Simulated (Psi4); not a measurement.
**DSD-PBEP86/def2-SVP (core potential, density fitting for correlation) run of SnCl4 (SMILES [Cl][Sn]([Cl])([Cl])[Cl])**

What is the vertical singlet–triplet gap of SnCl4 at DSD-PBEP86/def2-SVP (core potential, density fitting for correlation)? 

The results are computed with Psi4 1.11.

## (1) The structure to begin with

SnCl4: 5 atoms, total charge 0, spin state singlet. SMILES: `[Cl][Sn]([Cl])([Cl])[Cl]`. The shape is that of a PBE0-D4/def2-TZVP optimisation.

Bond lengths: Cl1–Sn2 2.287 Å, Sn2–Cl3 2.287 Å, Sn2–Cl4 2.287 Å, Sn2–Cl5 2.287 Å. Angles: Cl1–Sn2–Cl3 109.5°, Cl1–Sn2–Cl4 109.5°, Cl1–Sn2–Cl5 109.5°, Cl3–Sn2–Cl4 109.5°, Cl3–Sn2–Cl5 109.5°, Cl4–Sn2–Cl5 109.5°.

## (2) The energy at DSD-PBEP86/def2-SVP (core potential, density fitting for correlation)

job.dat

```
memory 2200 MB

molecule {
  Cl    -1.096620    -0.161700     2.000940
  Sn    -0.000010     0.000000    -0.000030
  Cl     1.898840    -1.273760     0.066050
  Cl    -1.361990    -0.748170    -1.678550
  Cl     0.559780     2.183620    -0.388420
  units angstrom
  symmetry c1
  no_reorient
  no_com
}

set {
  basis                def2-SVP
  reference            rks
  puream               true
  e_convergence        1e-09
  d_convergence        1e-08
  scf_type             pk
  dft_radial_points    99
  dft_spherical_points 590
  num_frozen_docc      24
}

e_tot, wfn = energy("dsd-pbep86", return_wfn=True)
```

Started as:

```
psi4 job.dat job.out -n 1
```

job.out:

```text
[...]
    !!!  WARNING: ECP capability is in beta. Please check occupations closely.  !!!
[...]
  Running in c1 symmetry.
[...]
  Nuclear repulsion =  591.733398551291771
[...]
  Multiplicity = 1
[...]
  Nalpha       = 45
  Nbeta        = 45
[...]
    Number of basis functions: 98
[...]
   @RKS iter   1: -2052.48995587417676   -1.44242e+00   3.04099e-03 DIIS/ADIIS
[...]
   @RKS iter  10: -2052.54038335198038   -1.13687e-11   5.15842e-09 DIIS
[...]
    Orbital Energies [Eh]
    ---------------------
    Doubly Occupied:
       1A   -103.670546     2A   -103.670482     3A   -103.670477
       4A   -103.670474     5A    -10.206637     6A    -10.206626
       7A    -10.206622     8A    -10.206618     9A     -7.778514
      10A     -7.778503    11A     -7.778498    12A     -7.778494
      13A     -7.773896    14A     -7.773895    15A     -7.773890
      16A     -7.773881    17A     -7.773880    18A     -7.773876
      19A     -7.773874    20A     -7.773872    21A     -5.718205
      22A     -3.961867    23A     -3.961866    24A     -3.961866
      25A     -1.346154    26A     -1.346152    27A     -1.346151
      28A     -1.337659    29A     -1.337659    30A     -1.045569
      31A     -1.008876    32A     -1.008868    33A     -1.008863
      34A     -0.644425    35A     -0.515267    36A     -0.515262
[...]
  @RKS Final Energy: -2052.54038335198038
   => Energetics <=
    Nuclear Repulsion Energy =            591.7333985512917707
    One-Electron Energy =               -4096.2414973841659958
    Two-Electron Energy =                1489.2720407697086102
    DFT Exchange-Correlation Energy =     -37.3043252888147023
    Empirical Dispersion Energy =           0.0000000000000000
    VV10 Nonlocal Energy =                  0.0000000000000000
    Total Energy =                      -2052.5403833519803811
[...]
 Multipole Moments:
 ------------------------------------------------------------------------------------
     Multipole            Electronic (a.u.)      Nuclear  (a.u.)        Total (a.u.)
 ------------------------------------------------------------------------------------
 L = 1.  Multiply by 2.5417464519 to convert [e a0] to [Debye]
 Dipole X            :          0.0000361           -0.0000945           -0.0000584
 Dipole Y            :          0.0003204           -0.0003213           -0.0000008
 Dipole Z            :          0.0004303           -0.0006047           -0.0001744
 Magnitude           :                                                    0.0001839
[...]
```

Wall time 8.7 s (1 thread of AMD EPYC 7R43 (Zen 3), shared host); peak memory 0.87 GiB.

## (3) The triplet, same level

job.dat

```
memory 2200 mb

molecule {
  0 3
  Cl    -1.096620    -0.161700     2.000940
  Sn    -0.000010     0.000000    -0.000030
  Cl     1.898840    -1.273760     0.066050
  Cl    -1.361990    -0.748170    -1.678550
  Cl     0.559780     2.183620    -0.388420
  symmetry c1
  no_reorient
  no_com
}

set basis def2-SVP
set reference uks
set puream true
set e_convergence 1e-09
set d_convergence 1e-08
set scf_type pk
set dft_radial_points 99
set dft_spherical_points 590
set num_frozen_docc 24
set maxiter 100

energy_value, wavefunction = energy("dsd-pbep86", return_wfn=True)
```

Started as:

```
psi4 -n 1 job.dat job.out
```

job.out:

```text
[...]
    !!!  WARNING: ECP capability is in beta. Please check occupations closely.  !!!
[...]
  Running in c1 symmetry.
[...]
  Nuclear repulsion =  591.733398551291771
[...]
  Multiplicity = 3
[...]
  Nalpha       = 46
  Nbeta        = 44
[...]
    Number of basis functions: 98
[...]
   @UKS iter   1: -2052.26517739219935   -1.21765e+00   2.98342e-03 DIIS/ADIIS
[...]
   @UKS iter  38: -2052.32099051593741    4.54747e-13   8.32994e-09 DIIS
[...]
   @S^2 Observed:                2.022010779E+00
[...]
    Orbital Energies [Eh]
    ---------------------
    Alpha Occupied:
       1A   -103.719755     2A   -103.719663     3A   -103.622566
       4A   -103.622532     5A    -10.257675     6A    -10.257586
       7A    -10.160226     8A    -10.160218     9A     -7.837510
      10A     -7.837418    11A     -7.825352    12A     -7.825264
      13A     -7.821325    14A     -7.821238    15A     -7.733791
      16A     -7.733785    17A     -7.727332    18A     -7.727319
      19A     -7.727199    20A     -7.727196    21A     -5.660775
      22A     -3.904061    23A     -3.900683    24A     -3.898604
      25A     -1.293923    26A     -1.290881    27A     -1.285824
      28A     -1.280563    29A     -1.279008    30A     -1.093548
      31A     -1.075646    32A     -0.991902    33A     -0.976009
      34A     -0.664511    35A     -0.559034    36A     -0.549311
[...]
  @UKS Final Energy: -2052.32099051593741
   => Energetics <=
    Nuclear Repulsion Energy =            591.7333985512917707
    One-Electron Energy =               -4097.2771022674742198
    Two-Electron Energy =                1490.5369385058402258
    DFT Exchange-Correlation Energy =     -37.3142253055950874
    Empirical Dispersion Energy =           0.0000000000000000
    VV10 Nonlocal Energy =                  0.0000000000000000
    Total Energy =                      -2052.3209905159374102
[...]
 Multipole Moments:
 ------------------------------------------------------------------------------------
     Multipole            Electronic (a.u.)      Nuclear  (a.u.)        Total (a.u.)
 ------------------------------------------------------------------------------------
 L = 1.  Multiply by 2.5417464519 to convert [e a0] to [Debye]
 Dipole X            :         -1.0635677           -0.0000945           -1.0636622
 Dipole Y            :         -0.3933957           -0.0003213           -0.3937170
 Dipole Z            :          0.1391935           -0.0006047            0.1385888
 Magnitude           :                                                    1.1426273
[...]
```

Wall time 33 s (1 thread of AMD EPYC 7R43 (Zen 3), shared host); peak memory 0.87 GiB.

## (4) Results

At DSD-PBEP86/def2-SVP (core potential, density fitting for correlation), 24 core orbitals frozen:

| quantity | value |
| --- | --- |
| singlet: total energy | -2052.86827 Eh |
| singlet: HOMO energy (SCF part's orbitals) | -11.90 eV |
| singlet: LUMO energy (SCF part's orbitals) | -0.81 eV |
| singlet: HOMO–LUMO gap (SCF part's orbitals) | 11.09 eV |
| triplet: total energy | -2052.65297 Eh |
| triplet: HOMO energy (SCF part's orbitals) (highest over α and β) | -5.85 eV |
| triplet: ⟨S²⟩ | 2.022 |
| vertical energy of the triplet above the singlet | 5.859 eV |

At this shape the triplet lies 5.86 eV (135 kcal/mol) above the singlet.
